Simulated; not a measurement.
# HfVS3: one candidate structure, part 3 of 3

Where does HfVS3 go from the start given, cubic perovskite type (Pm-3m, No. 221)?

DFT PBE, scalar-relativistic, plane waves, PAW. The steps go on from the part before.

## 7. Relaxing cell and atoms (the lower structure)

Contents of input.yaml:

```yaml
crystal:
  lattice:
    - [2.979075174, 1.7199698536, 3.1509689457]
    - [-2.979075174, 1.7199698536, 3.1509689457]
    - [0.0, -3.4399397073, 3.1509689457]
  atoms:
    - { symbol: Hf, position: [0.8782700949, 0.8782700949, 0.8782700949], spin: 0.18 }
    - { symbol: V, position: [0.5279926226, 0.5279926226, 0.5279926226], spin: 2.19 }
    - { symbol: S, position: [0.0229176807, 0.6795613242, 0.3913206712] }
    - { symbol: S, position: [0.3913206712, 0.0229176807, 0.6795613242] }
    - { symbol: S, position: [0.6795613242, 0.3913206712, 0.0229176807] }
basis:
  ecutwfc: 420
kpoints:
  mp_grid: { grid: [12, 12, 12] }
hamiltonian:
  xc: pbe
scf:
  occupations: { method: gaussian, width: 0.1 }
output:
  forces: true
  stress: true
  eigenvalues: true
  populations: true
magnetization:
  spin_polarized: true
relax:
  adjacent_minimum: "off"
  f_tol: 0.01
  max_steps: 80
  cell: { stress_tol: 0.05 }
```

Command:

```console
dft run input.yaml --threads 1 --pin off --max-ram 2560MiB --backend cpu --events-out ev --progress --plain --runs-dir out
```

What it wrote:

```text
Warning: RAYON_NUM_THREADS=1 ignored (pool sized by the plan → 1); use --threads N
Engine: dft, x86_64-unknown-linux-gnu
Pseudopotentials: kind: paw
Pseudopotential: Hf, paw, valence charge 26, recommended cutoff 420 eV (normal), Hf.paw
Pseudopotential: V, paw, valence charge 13, recommended cutoff 420 eV (normal), V.paw
Pseudopotential: S, paw, valence charge 6, recommended cutoff 420 eV (normal), S.paw
Functional definition: PBE
  parameter kappa = 0.804
  parameter beta = 0.06672455060314922
  exchange = pbe_x(kappa = kappa, mu = beta*pi^2/3)
  correlation = pbe_c(beta = beta)
Crystal: 5 atoms, lattice volume = 96.872 Å³
Basis set: ecut = 420 eV, 1889 PW (Γ), exchange–correlation on 64×64×64 points (8 copies of the dense FFT grid, shifted against one another)
Bands: 36, of which v1, the nominal top of the filled ones, is band 29 counted from 1 (28 counted from 0)
Symmetry: 3 space group operations
Space group: R3 (ITA 146), of the structure as read, at distance tolerance 4.6e-5 Å
Magnetic group: BNS 146.10 (UNI 1240), of the structure as read, at distance tolerance 4.6e-5 Å
k-points: 294 of 1728 (time reversal used)
Non-local potential: Hf, projectors of the file, l = 0: 3, l = 1: 2, l = 2: 2, l = 3: 3
Non-local potential: V, projectors of the file, l = 0: 3, l = 1: 2, l = 2: 3, l = 3: 1
Non-local potential: S, projectors of the file, l = 0: 2, l = 1: 2, l = 2: 2
PAW form: soft (Blöchl's): semilocal exchange-correlation on the pseudo side does not see the compensation charge
PAW one-centre angular grid: Hf, 590 points (default); XC on 64 Gauss nodes
PAW one-centre angular grid: V, 590 points (default); XC on 64 Gauss nodes
PAW one-centre angular grid: S, 110 points (default); XC on 64 Gauss nodes
Initial density: superposition of atomic densities (chi_scale 0.1, normalization cell, long waves kept (reshape's long-wave potential 0.00 eV rms))
Starting moments: Σ|m| = 2.37 μB on 2 of 5 sites
Initial wavefunctions: pseudopotential atomic-orbital guess
Functional: x = pbe(κ = 0.804, μ = 0.2195149727645171), c = pbe(β = 0.06672455060314922)
SCF iter   1: F=—  HF=-21345.844509 eV  |F-HF|=—  |Δ(HF+E_count)|=         —  Δρ=2.86e-2 (↑2.86e-2 ↓2.46e-2)  dr2=4.35e0  dr2_m=8.26e-2  M=2.163 μB ∫|m|=2.391 μB  β_m=0.30  ethr=3.10e-3  ⟨swp⟩=5.8  Hψ=79891  notcnv=0
Mixer restart at iter 1: flushing history
preconditioner: auto → Kerker (q_TF=auto, 2.497 Å⁻¹)  [metal: Δε(μ)=0.002 eV  Ē_g=11.177 eV  σ=0.100 eV  W_gap=0.01  n_scr=20 (ndim 8)  ℏωp=24.2 eV  f_vac=0.013  D(μ)=4.23/eV (n_scr^D=32)]
spin=Collinear: Kerker preconditioning applied to the charge; magnetization (m = ρ↑ − ρ↓) channel mixes plain (no charge-response kernel on spin).
SCF iter   2: F=—  HF=-21345.571528 eV  |F-HF|=—  |Δ(HF+E_count)|=   2.73e-1  Δρ=1.95e-2 (↑1.95e-2 ↓1.75e-2)  dr2=2.17e0  dr2_m=3.57e-2  M=2.272 μB ∫|m|=2.481 μB  β_m=0.56  ethr=3.10e-3  ⟨swp⟩=2.0  Hψ=29360  notcnv=0  defer=698
SCF iter   3: F=—  HF=-21345.348857 eV  |F-HF|=—  |Δ(HF+E_count)|=   2.23e-1  Δρ=8.43e-3 (↑8.43e-3 ↓5.76e-3)  dr2=3.33e-1  dr2_m=1.12e-2  M=2.562 μB ∫|m|=2.735 μB  β_m=0.56  ethr=3.10e-3  ⟨swp⟩=2.8  Hψ=35775  notcnv=0  defer=698
SCF iter   4: F=—  HF=-21345.345338 eV  |F-HF|=—  |Δ(HF+E_count)|=   3.52e-3  Δρ=6.27e-3 (↑6.27e-3 ↓4.13e-3)  dr2=1.57e-1  dr2_m=1.02e-2  M=2.728 μB ∫|m|=2.892 μB  β_m=0.75  ethr=5.84e-4  ⟨swp⟩=2.0  Hψ=43064  notcnv=0  defer=698
SCF iter   5: F=—  HF=-21345.381111 eV  |F-HF|=—  |Δ(HF+E_count)|=         —  Δρ=7.13e-3 (↑7.13e-3 ↓2.57e-3)  dr2=7.57e-2  dr2_m=1.69e-2  M=2.894 μB ∫|m|=3.110 μB  β_m=0.75  ethr=2.75e-4  ⟨swp⟩=3.0  Hψ=41302  notcnv=0  defer=695
Mixer restart at iter 5: flushing history
SCF iter   6: F=—  HF=-21345.370742 eV  |F-HF|=—  |Δ(HF+E_count)|=   1.04e-2  Δρ=3.08e-3 (↑3.08e-3 ↓1.64e-3)  dr2=2.06e-2  dr2_m=1.09e-3  M=2.884 μB ∫|m|=3.103 μB  β_m=0.69  ethr=1.33e-4  ⟨swp⟩=2.0  Hψ=40715  notcnv=0  defer=698
SCF iter   7: F=—  HF=-21345.372486 eV  |F-HF|=—  |Δ(HF+E_count)|=   1.74e-3  Δρ=9.18e-4 (↑9.05e-4 ↓9.18e-4)  dr2=7.55e-3  dr2_m=7.96e-5  M=2.896 μB ∫|m|=3.124 μB  β_m=0.84  ethr=3.62e-5  ⟨swp⟩=2.0  Hψ=42886  notcnv=0  defer=700
SCF iter   8: F=—  HF=-21345.374737 eV  |F-HF|=—  |Δ(HF+E_count)|=   2.25e-3  Δρ=7.30e-4 (↑7.30e-4 ↓5.40e-4)  dr2=2.55e-3  dr2_m=2.85e-5  M=2.898 μB ∫|m|=3.131 μB  β_m=0.80  ethr=1.32e-5  ⟨swp⟩=2.4  Hψ=33861  notcnv=0  defer=700
SCF iter   9: F=—  HF=-21345.375074 eV  |F-HF|=—  |Δ(HF+E_count)|=   3.38e-4  Δρ=2.89e-4 (↑2.89e-4 ↓2.56e-4)  dr2=6.75e-4  dr2_m=1.86e-6  M=2.901 μB ∫|m|=3.139 μB  β_m=0.68  ethr=4.47e-6  ⟨swp⟩=2.0  Hψ=37436  notcnv=0  defer=698
SCF iter  10: F=—  HF=-21345.375041 eV  |F-HF|=—  |Δ(HF+E_count)|=   3.29e-5  Δρ=4.36e-4 (↑4.36e-4 ↓1.09e-4)  dr2=2.68e-4  dr2_m=4.36e-5  M=2.904 μB ∫|m|=3.143 μB  β_m=0.84  ethr=1.18e-6  ⟨swp⟩=2.0  Hψ=37159  notcnv=0  defer=697
SCF iter  11: F=—  HF=-21345.375221 eV  |F-HF|=—  |Δ(HF+E_count)|=   1.80e-4  Δρ=8.46e-5 (↑8.46e-5 ↓6.35e-5)  dr2=3.49e-5  dr2_m=8.33e-7  M=2.904 μB ∫|m|=3.143 μB  β_m=0.92  ethr=4.70e-7  ⟨swp⟩=2.0  Hψ=31504  notcnv=0  defer=697
SCF iter  12: F=—  HF=-21345.375248 eV  |F-HF|=—  |Δ(HF+E_count)|=   2.73e-5  Δρ=4.69e-5 (↑4.69e-5 ↓1.73e-5)  dr2=4.72e-6  dr2_m=3.79e-7  M=2.903 μB ∫|m|=3.141 μB  β_m=0.96  ethr=6.12e-8  ⟨swp⟩=2.5  Hψ=35812  notcnv=0  defer=697
SCF iter  13: F=—  HF=-21345.375251 eV  |F-HF|=—  |Δ(HF+E_count)|=   2.26e-6  Δρ=8.16e-6 (↑8.16e-6 ↓6.16e-6)  dr2=2.95e-7  dr2_m=4.16e-9  M=2.903 μB ∫|m|=3.141 μB  β_m=0.98  ethr=8.28e-9  ⟨swp⟩=2.0  Hψ=27860  notcnv=0  defer=697
iter 14 did not close the SCF: its close was put off until two iterations running show no level that it waits for move by more than its bar (scf_convergence_deferred on its scf_iter line)
SCF iter  14: F=-21345.375251 eV  HF=-21345.375251 eV  |F-HF|=7.71e-8  |Δ(HF+E_count)|=   2.40e-7  Δρ=7.02e-6 (↑7.02e-6 ↓2.03e-6)  dr2=9.90e-8  dr2_m=7.13e-9  M=2.903 μB ∫|m|=3.141 μB  β_m=0.99  ethr=1.75e-10  ⟨swp⟩=8.5  Hψ=88257  notcnv=0
iter 15 did not close the SCF: its close was put off until two iterations running show no level that it waits for move by more than its bar (scf_convergence_deferred on its scf_iter line)
SCF iter  15: F=-21345.375251 eV  HF=-21345.375251 eV  |F-HF|=3.49e-10  |Δ(HF+E_count)|=   1.52e-9  Δρ=5.64e-7 (↑5.64e-7 ↓5.58e-7)  dr2=1.09e-9  dr2_m=5.26e-11  M=2.903 μB ∫|m|=3.141 μB  β_m=1.00  ethr=1.74e-10  ⟨swp⟩=2.0  Hψ=60407  notcnv=0
SCF iter  16: F=-21345.375251 eV  HF=-21345.375251 eV  |F-HF|=3.68e-9  |Δ(HF+E_count)|=   1.20e-9  Δρ=1.38e-6 (↑1.38e-6 ↓4.02e-7)  dr2=4.15e-9  dr2_m=2.50e-10  M=2.903 μB ∫|m|=3.141 μB  ethr=1.91e-12  ⟨swp⟩=1.0  Hψ=61559  notcnv=0
SCF 1 converged in 16 iterations: F = -21345.375251 eV  dr2 = 4.15e-9
relax step   1: F+E_penalty+E_count = -21345.37525088 eV  Δ(F+E_penalty+E_count) = +0.000e0 eV  max|allowed force component| = 8.119e-3 eV/Å  Δτ_max = 0.0000 Å  P = +0.046 GPa  Ω = 96.872 Å³  (16 SCF iters, dr2 threshold 1.00e-7 eV, accepted)
[... 19 lines left out ...]
relax step   2: F+E_penalty+E_count = -21345.37524452 eV  Δ(F+E_penalty+E_count) = +6.358e-6 eV  max|allowed force component| = 5.648e-3 eV/Å  Δτ_max = 0.0009 Å  P = -0.012 GPa  Ω = 96.916 Å³  energy of the carried Pulay correction = -8.204e-6 eV  (10 SCF iters, dr2 threshold 2.27e-8 eV, accepted)
[... 12 lines left out ...]
relax step   3: F+E_penalty+E_count = -21345.37526047 eV  Δ(F+E_penalty+E_count) = -1.595e-5 eV  max|allowed force component| = 3.375e-3 eV/Å  Δτ_max = 0.0005 Å  P = -0.000 GPa  Ω = 96.908 Å³  energy of the carried Pulay correction = -6.501e-6 eV  (7 SCF iters, dr2 threshold 1.31e-8 eV, accepted)
[... 11 lines left out ...]
relax step   4: F+E_penalty+E_count = -21345.37526725 eV  Δ(F+E_penalty+E_count) = -6.780e-6 eV  max|allowed force component| = 3.376e-3 eV/Å  Δτ_max = 0.0000 Å  P = -0.001 GPa  Ω = 96.908 Å³  stress off target by 2.00e-3 GPa  SCF on the basis re-selected at this cell (its energy is not comparable with the rows above)  (6 SCF iters)
basis re-selected at this cell: Δ(F+E_penalty+E_count) = -6.780e-6 eV, ΔP = -0.000 GPa vs the last step (what re-selecting the basis moved, of the pressure what is left beyond the Pulay correction that the steps carried, after the strain that the cell walked since its last selection, with what the two solves' SCF thresholds leave and, on support functions, any second-order correction that the steps lacked; it is no measure of the basis error at this ecutwfc). This SCF's stress stands 2.00e-3 GPa from its target on what of the cell is left free (relax.cell.stress_tol is 5.00e-2 GPa) and its largest allowed force component is 3.38e-3 eV/Å (relax.f_tol is 1.00e-2 eV/Å): within both
SCF converged after 6 iterations
Magnetization: 2.9041 μB (29.9520 up, 27.0480 down)
Absolute magnetization: 3.1433 μB (∫|ρ↑−ρ↓|, with the PAW one-centre terms)
Spin contamination: 0.0434 ħ² per cell (⟨S²⟩ above its minimum at these occupations)
Per-site moments (μB) at R_I (Å): [(0.1614158840675469, 1.048293398890221), (1.9894473698449873, 1.0215311985679012), (-0.0183499647987295, 1.0215311985679012), (-0.018349964798730224, 1.0215311985679019), (-0.018349964798729808, 1.021531198567902)]
Free energy (F): -21345.375267 eV
Harris-Foulkes:  -21345.375267 eV  (|F-HF|=1.46e-11)
Internal energy: -21345.370344 eV  (E = F + TS)
E sigma→0 (E₀):  -21345.372805 eV
Entropy (-TS):   -0.004924 eV (-0.985 meV/atom)
Fermi energy:    11.104756 eV
--- Per-component energies (eV) ---
  E_band       = -372.855564
  E_kinetic    = 1079.675470
  E_local      = -8744.592301  (includes V_loc(G=0)·N_el)
  E_nonlocal   = -1201.859766
  E_hartree    = 3988.797879
  E_xc         = -721.805126
  E_vxc        = -693.955061  (∫ρ·V_xc dr)
  E_paw        = -9842.260039  (= ΣΔE_a)
  E_vpaw       = 1210.280213  (= ΣTr[D̂ρ^β])
  E_aug_tail   = 0.000268  (compensation charges beyond the density's cutoff)
  E_ewald      = -5903.326730
  E_smearing   = -0.004924  (= −TS)
  E_closure    = -0.000000  (closes the sum)
  Σ components = -21345.375267   (vs F -21345.375267, Δ=0.00e0)
--- Forces (eV/Å), atoms counted from 1 ---
  atom   1  Hf     0.00000000    -0.00000000     0.00097611
  atom   2  V      0.00000000     0.00000000    -0.00337617
  atom   3  S      0.00053898     0.00080106     0.00080055
  atom   4  S     -0.00096322     0.00006624     0.00080055
  atom   5  S      0.00042425    -0.00086729     0.00080055
  max |Σ_I F_I| component: 1.59e-6 eV/Å
--- Stress (GPa, compression-positive) ---
        0.000220      -0.000000      -0.000000
        0.000000       0.000220       0.000000
       -0.000000       0.000000      -0.001998
  P = ⅓ Tr σ = -0.0005 GPa (-0.005 kbar)
--- Band table (eV; the first three rows and the last of 588) ---
  k-point 0 ↑: bands = ["-54.0666", "-51.9535", "-27.9487", "-27.9300", "-27.9300", "-20.6792", "-20.6792", "-20.5866", "-3.6069", "-1.9881", "-1.9881", "-1.8974", "-1.8834", "-1.8617", "-1.8588", "-1.8588", "-1.4233", "-1.4233", "5.6675", "5.6675", "6.3521", "6.5956", "6.5956", "7.4110", "8.4112", "8.4112", "9.6351", "9.7093", "11.2004", "11.2004", "12.1947", "12.1947", "12.6335", "14.2861", "14.2861", "14.4444"]
[... 3 lines left out ...]
--- Relaxed structure (3 steps of the walk, 3 accepted, 1 SCFs on fresh bases) ---
  F+E_penalty+E_count = -21345.37526725 eV   max|allowed force component| = 3.376e-3 eV/Å   (the final SCF, on the basis selected at the relaxed cell)
  cell:  # Å, volume = 96.9083 Å³
    - [2.9790594979085743, 1.7199608030327536, 3.152186906491759]
    - [-2.9790594979085743, 1.7199608030327536, 3.152186906491759]
    - [-1.7782764461078094e-20, -3.4399216061155267, 3.1521869064644665]
  atoms:
    - { symbol: Hf, position: [0.8783171838929424, 0.8783171838929424, 0.8783171838929424] }
    - { symbol: V, position: [0.5279416545476895, 0.5279416545476895, 0.5279416545476894] }
    - { symbol: S, position: [0.022922067850786876, 0.6794842635639734, 0.39139722374460795] }
    - { symbol: S, position: [0.39139722374460806, 0.022922067850787098, 0.6794842635639734] }
    - { symbol: S, position: [0.6794842635639735, 0.39139722374460806, 0.022922067850787153] }
--- Löwdin populations: 5 sites ---
  site symbol       q [e]    m [muB]
     0     Hf     25.3408     0.4150
     1      V     12.2958     2.5035
     2      S      6.3529    -0.0442
     3      S      6.3529    -0.0442
     4      S      6.3529    -0.0442
  spilling = 0.005344 (of n_electrons = 57.000000)
```

It took 4.7 min on 1 thread of AMD EPYC 9R45 (Zen 5), shared host; peak memory 1.6 GiB.

Relaxation path:

| step | E - E(step 1) (eV/cell) | largest force component (eV/Å) | pressure (GPa) | volume (Å³) |
| --- | --- | --- | --- | --- |
| 1 | 0.0000 | 0.0081 | 0.05 | 96.87 |
| 2 | 0.0000 | 0.0056 | -0.01 | 96.92 |
| 3 | 0.0000 | 0.0034 | 0.00 | 96.91 |
| 4 | 0.0000 | 0.0034 | 0.00 | 96.91 |

Step 1 is the start. Step 4 repeats the geometry before it on a plane-wave basis chosen anew for that cell, so its energy need not be comparable with the rows above.

Lengths and angles in the start's conventional setting:

|  | before | after | change |
| --- | --- | --- | --- |
| a (Å) | 5.958 | 5.958 | 0.0 % |
| b (Å) | 5.958 | 5.958 | 0.0 % |
| c (Å) | 9.453 | 9.457 | 0.0 % |
| volume (Å³/atom) | 19.37 | 19.38 | 0.0 % |
| shortest distance (Å) | 2.476 | 2.476 | 0.0 % |
| space group (0.01 Å) | R3 | R3 | same |

Forces and stress were held to the start's 3 operations: a distortion of lower symmetry was not tested.

Per atom:

```tsv
atom	moment in the atom's sphere (μB)	Löwdin electrons
Hf1	0.16	25.34
V2	1.99	12.30
S3	-0.02	6.35
S4	-0.02	6.35
S5	-0.02	6.35
```

The Löwdin counts miss 0.31 of the 57 electrons, which the atomic orbitals do not span, so they are no charges.

## 8. What came out

The summary covers parts 1 to 3.

Formation energies count from the elements, computed with the same settings in runs not shown here.

Rows marked E are candidates relaxed earlier by the same steps.

| candidate | start | space group at the end | atoms | volume (Å³/atom) | energy above the lowest (meV/atom) | gap on the mesh (eV) | formation energy (eV/atom) | largest moment (μB) |
| --- | --- | --- | --- | --- | --- | --- | --- | --- |
| A' | from a rattle test | R3 | 5 | 19.38 | 0.0 | 0.00 | -1.084 | 1.99 |
| E1 | tetragonal perovskite type (P4mm, No. 99) | P4mm | 5 | 20.79 | 373.0 | 0.00 | -0.711 | 1.76 |
| A | cubic perovskite type (Pm-3m, No. 221) | Pm-3m | 5 | 18.60 | 841.0 | 0.00 | -0.243 | 1.11 |

What this shows: The lowest is A', in R3; E1 follows 373 meV/atom higher. The ranking holds among these candidates alone. With -1.08 eV/atom the lowest lies under the elements, which doesn't yet make it stable against other compounds of them. The runs treat Hf without spin-orbit coupling.
